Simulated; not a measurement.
# NaZr: a trial structure relaxed, part 2 of 2

Where does NaZr go from the start given, zinc blende type (F-43m, No. 216)?

DFT PBE, scalar-relativistic, plane waves, PAW.

## 4. Relaxing cell and atoms

File input.yaml:

```yaml
crystal:
  lattice:
    - [0.0, 3.2912858345, 3.2912858345]
    - [3.2912858345, 0.0, 3.2912858345]
    - [3.2912858345, 3.2912858345, 0.0]
  atoms:
    - { symbol: Na, position: [0.0, 0.0, 0.0] }
    - { symbol: Zr, position: [0.25, 0.25, 0.25] }
basis:
  ecutwfc: 420
kpoints:
  mp_grid: { grid: [14, 14, 14] }
hamiltonian:
  xc: pbe
scf:
  occupations: { method: gaussian, width: 0.1 }
output:
  forces: true
  stress: true
  eigenvalues: true
relax:
  adjacent_minimum: "off"
  f_tol: 0.01
  max_steps: 80
  cell: { stress_tol: 0.05 }
```

Started as:

```sh
$ dft run input.yaml --threads 1 --pin off --max-ram 2560MiB --backend cpu --events-out ev --progress --plain --runs-dir out
```

The program printed:

```text
Warning: RAYON_NUM_THREADS=1 ignored (pool sized by the plan → 1); use --threads N
Engine: dft, aarch64-unknown-linux-gnu
Pseudopotentials: kind: paw
Pseudopotential: Na, paw, valence charge 9, recommended cutoff 420 eV (normal), Na.paw
Pseudopotential: Zr, paw, valence charge 12, recommended cutoff 420 eV (normal), Zr.paw
Functional definition: PBE
  parameter kappa = 0.804
  parameter beta = 0.06672455060314922
  exchange = pbe_x(kappa = kappa, mu = beta*pi^2/3)
  correlation = pbe_c(beta = beta)
Crystal: 2 atoms, lattice volume = 71.306 Å³
Basis set: ecut = 420 eV, 1411 PW (Γ), exchange–correlation on 64×64×64 points (8 copies of the dense FFT grid, shifted against one another)
Bands: 15, of which v1, the nominal top of the filled ones, is band 11 counted from 1 (10 counted from 0)
Symmetry: 24 space group operations
Space group: F-43m (ITA 216), of the structure as read, at distance tolerance 4.1e-5 Å
k-points: 104 of 2744 (time reversal used)
Non-local potential: Na, projectors of the file, l = 0: 3, l = 1: 2, l = 2: 1
Non-local potential: Zr, projectors of the file, l = 0: 3, l = 1: 2, l = 2: 2, l = 3: 2
PAW form: soft (Blöchl's): semilocal exchange-correlation on the pseudo side does not see the compensation charge
PAW one-centre angular grid: Na, 110 points (default); XC on 64 Gauss nodes
PAW one-centre angular grid: Zr, 590 points (default); XC on 64 Gauss nodes
Initial density: superposition of atomic densities (neutral atoms: chi_scale 0, normalization atom), corrected by the library's trained network
Initial wavefunctions: pseudopotential atomic-orbital guess
Functional: x = pbe(κ = 0.804, μ = 0.2195149727645171), c = pbe(β = 0.06672455060314922)
SCF iter   1: F=—  HF=-5665.343536 eV  |F-HF|=—  |Δ(HF+E_count)|=         —  Δρ=4.84e-3  dr2=1.79e-2  ethr=1.77e-3  ⟨swp⟩=4.7  Hψ=6996  notcnv=0
preconditioner: auto → Kerker (q_TF=auto, 2.225 Å⁻¹)  [metal: Δε(μ)=0.004 eV  Ē_g=1.994 eV  σ=0.100 eV  W_gap=0.02  n_scr=14 (ndim 8)  ℏωp=9.8 eV  f_vac=0.000  D(μ)=5.05/eV (n_scr^D=58)]
SCF iter   2: F=—  HF=-5665.343875 eV  |F-HF|=—  |Δ(HF+E_count)|=   3.40e-4  Δρ=2.91e-3  dr2=5.20e-3  ethr=8.53e-5  ⟨swp⟩=1.0  Hψ=2392  notcnv=0
SCF iter   3: F=—  HF=-5665.345475 eV  |F-HF|=—  |Δ(HF+E_count)|=   1.60e-3  Δρ=7.36e-4  dr2=4.20e-4  ethr=2.48e-5  ⟨swp⟩=2.0  Hψ=1808  notcnv=0
SCF iter   4: F=—  HF=-5665.345683 eV  |F-HF|=—  |Δ(HF+E_count)|=   2.08e-4  Δρ=1.59e-4  dr2=1.51e-5  ethr=2.00e-6  ⟨swp⟩=2.1  Hψ=1841  notcnv=0
SCF iter   5: F=—  HF=-5665.345686 eV  |F-HF|=—  |Δ(HF+E_count)|=   3.67e-6  Δρ=5.34e-5  dr2=1.71e-6  ethr=7.17e-8  ⟨swp⟩=2.0  Hψ=2622  notcnv=0
SCF iter   6: F=—  HF=-5665.345686 eV  |F-HF|=—  |Δ(HF+E_count)|=   3.99e-7  Δρ=1.67e-5  dr2=3.60e-7  ethr=8.15e-9  ⟨swp⟩=2.0  Hψ=2401  notcnv=0
SCF iter   7: F=-5665.345686 eV  HF=-5665.345686 eV  |F-HF|=5.02e-10  |Δ(HF+E_count)|=   5.40e-8  Δρ=5.56e-6  dr2=4.21e-8  ethr=4.76e-10  ⟨swp⟩=4.1  Hψ=5377  notcnv=0
SCF 1 converged in 7 iterations: F = -5665.345686 eV  dr2 = 4.21e-8
relax step   1: F+E_penalty+E_count = -5665.34568615 eV  Δ(F+E_penalty+E_count) = +0.000e0 eV  max|allowed force component| = 3.007e-17 eV/Å  Δτ_max = 0.0000 Å  P = +0.015 GPa  Ω = 71.306 Å³  (7 SCF iters, dr2 threshold 1.00e-7 eV, accepted)
Initial density: handed on by an earlier stage of this run
Initial wavefunctions: pseudopotential atomic-orbital guess (no wavefunctions were taken with the density)
iter 1 solved again at ethr=7.65e-9 eV; its pass at ethr=3.10e-3 eV (dr2=1.61e-6 eV) is discarded
SCF iter   1: F=—  HF=-5665.345690 eV  |F-HF|=—  |Δ(HF+E_count)|=         —  Δρ=5.66e-6  dr2=4.18e-8  ethr=7.65e-9  ⟨swp⟩=3.7  Hψ=12435  notcnv=0
preconditioner: auto → Kerker (q_TF=auto, 2.225 Å⁻¹)  [metal: Δε(μ)=0.021 eV  Ē_g=1.973 eV  σ=0.100 eV  W_gap=0.12  n_scr=14 (ndim 8)  ℏωp=9.8 eV  f_vac=0.000  D(μ)=5.10/eV (n_scr^D=58)]
SCF iter   2: F=—  HF=-5665.345686 eV  |F-HF|=—  |Δ(HF+E_count)|=   3.36e-6  Δρ=3.88e-6  dr2=2.51e-8  ethr=1.99e-10  ⟨swp⟩=2.0  Hψ=2417  notcnv=0
SCF iter   3: F=—  HF=-5665.345686 eV  |F-HF|=—  |Δ(HF+E_count)|=   2.12e-9  Δρ=1.45e-6  dr2=2.25e-9  ethr=1.20e-10  ⟨swp⟩=2.0  Hψ=1676  notcnv=0
SCF iter   4: F=—  HF=-5665.345686 eV  |F-HF|=—  |Δ(HF+E_count)|=  3.46e-10  Δρ=5.27e-7  dr2=1.32e-10  ethr=1.07e-11  ⟨swp⟩=2.0  Hψ=2095  notcnv=0
SCF iter   5: F=-5665.345686 eV  HF=-5665.345686 eV  |F-HF|=2.73e-12  |Δ(HF+E_count)|=  1.27e-10  Δρ=1.46e-7  dr2=1.51e-11  ethr=1.00e-12  ⟨swp⟩=5.2  Hψ=6513  notcnv=0
SCF 2 converged in 5 iterations: F = -5665.345686 eV  dr2 = 1.51e-11
relax step   2: F+E_penalty+E_count = -5665.34568616 eV  Δ(F+E_penalty+E_count) = -3.228e-9 eV  max|allowed force component| = 2.949e-17 eV/Å  Δτ_max = 0.0000 Å  P = +0.015 GPa  Ω = 71.306 Å³  stress off target by 1.49e-2 GPa  SCF on the basis re-selected at this cell (its energy is not comparable with the rows above)  (5 SCF iters)
basis re-selected at this cell: Δ(F+E_penalty+E_count) = -3.228e-9 eV, ΔP = +0.000 GPa vs the last step (what re-selecting the basis moved, of the pressure what is left beyond the Pulay correction that the steps carried, after the strain that the cell walked since its last selection, with what the two solves' SCF thresholds leave and, on support functions, any second-order correction that the steps lacked; it is no measure of the basis error at this ecutwfc). This SCF's stress stands 1.49e-2 GPa from its target on what of the cell is left free (relax.cell.stress_tol is 5.00e-2 GPa) and its largest allowed force component is 2.95e-17 eV/Å (relax.f_tol is 1.00e-2 eV/Å): within both
SCF converged after 5 iterations
Free energy (F): -5665.345686 eV
Harris-Foulkes:  -5665.345686 eV  (|F-HF|=2.73e-12)
Internal energy: -5665.320184 eV  (E = F + TS)
E sigma→0 (E₀):  -5665.332935 eV
Entropy (-TS):   -0.025502 eV (-12.751 meV/atom)
Fermi energy:    4.632300 eV
--- Per-component energies (eV) ---
  E_band       = -425.469724
  E_kinetic    = 447.916413
  E_local      = -2444.738762  (includes V_loc(G=0)·N_el)
  E_nonlocal   = 199.017272
  E_hartree    = 863.793623
  E_xc         = -195.718446
  E_vxc        = -234.466552  (∫ρ·V_xc dr)
  E_paw        = -3217.802299  (= ΣΔE_a)
  E_vpaw       = -120.785218  (= ΣTr[D̂ρ^β])
  E_aug_tail   = -0.000007  (compensation charges beyond the density's cutoff)
  E_ewald      = -1317.787979
  E_smearing   = -0.025502  (= −TS)
  E_closure    = 0.000000  (closes the sum)
  Σ components = -5665.345686   (vs F -5665.345686, Δ=0.00e0)
--- Forces (eV/Å), atoms counted from 1 ---
  atom   1  Na    -0.00000000     0.00000000    -0.00000000
  atom   2  Zr     0.00000000    -0.00000000    -0.00000000
  max |Σ_I F_I| component: 2.43e-17 eV/Å
--- Stress (GPa, compression-positive) ---
        0.014903       0.000000      -0.000000
        0.000000       0.014903      -0.000000
       -0.000000      -0.000000       0.014903
  P = ⅓ Tr σ = 0.0149 GPa (0.149 kbar)
--- Band table (eV; the first three rows and the last of 104) ---
  k-point 0: bands = ["-47.6648", "-45.4211", "-23.4215", "-23.4215", "-23.4215", "-19.6084", "-19.6084", "-19.6084", "1.0449", "4.7390", "4.7390", "4.7390", "5.3216", "5.3216", "11.3786"]
  k-point 1: bands = ["-47.6648", "-45.4211", "-23.4221", "-23.4217", "-23.4217", "-19.6085", "-19.6082", "-19.6082", "1.1059", "4.7159", "4.7574", "4.7574", "5.3123", "5.3123", "10.9251"]
  k-point 2: bands = ["-47.6646", "-45.4213", "-23.4239", "-23.4224", "-23.4224", "-19.6087", "-19.6078", "-19.6078", "1.2863", "4.6530", "4.8015", "4.8015", "5.2981", "5.2981", "9.9740"]
  k-point 103: bands = ["-47.6634", "-45.4222", "-23.4354", "-23.4318", "-23.4256", "-19.6146", "-19.6023", "-19.6013", "3.9930", "4.2193", "4.4440", "4.9225", "5.7179", "6.0315", "6.7841"]
--- Relaxed structure (1 steps of the walk, 1 accepted, 1 SCFs on fresh bases) ---
  F+E_penalty+E_count = -5665.34568616 eV   max|allowed force component| = 2.949e-17 eV/Å   (the final SCF, on the basis selected at the relaxed cell)
  cell:  # Å, volume = 71.3061 Å³
    - [0.0, 3.2912858345, 3.2912858345]
    - [3.2912858345, 0.0, 3.2912858345]
    - [3.2912858345, 3.2912858345, 0.0]
  atoms:
    - { symbol: Na, position: [0.0, 0.0, 0.0] }
    - { symbol: Zr, position: [0.25, 0.25, 0.25] }
```

Wall time 24 s (1 thread of Arm Neoverse V1, shared host); peak memory 0.43 GiB.

Relaxation path:

| step | E - E(step 1) (eV/cell) | largest force component (eV/Å) | pressure (GPa) | volume (Å³) |
| --- | --- | --- | --- | --- |
| 1 | 0.0000 | 0.0000 | 0.01 | 71.31 |
| 2 | 0.0000 | 0.0000 | 0.01 | 71.31 |

Step 1 is the start. Step 2 repeats the geometry before it on a plane-wave basis chosen anew for that cell, so its energy need not be comparable with the rows above.

Lengths and angles in the start's conventional setting:

|  | before | after | change |
| --- | --- | --- | --- |
| a (Å) | 6.583 | 6.583 | 0.0 % |
| b (Å) | 6.583 | 6.583 | 0.0 % |
| c (Å) | 6.583 | 6.583 | 0.0 % |
| volume (Å³/atom) | 35.65 | 35.65 | 0.0 % |
| shortest distance (Å) | 2.850 | 2.850 | 0.0 % |
| space group (0.01 Å) | F-43m | F-43m | same |

Forces and stress were held to the start's 24 operations: a distortion of lower symmetry was not tested.

## 5. Results

The summary covers parts 1 to 2. Changes of volume or cell count from the first structure of part 1.

Formation energies count from the elements, computed with the same settings in runs not shown here.

| quantity | value |
| --- | --- |
| cell (conventional) | a = 6.583 Å, b = 6.583 Å, c = 6.583 Å, α = 90.00°, β = 90.00°, γ = 90.00° |
| space group | F-43m (No. 216) |
| volume | 35.65 Å³/atom |
| gap on the mesh | none (metal) |
| formation energy from the elements | +2.459 eV/atom |

The space group stayed F-43m, and from the first guess the volume went from 20.64 to 35.65 Å³/atom. The formation energy of +2.46 eV/atom is positive, so the elements lie lower than this structure; another structure of the compound can lie lower.
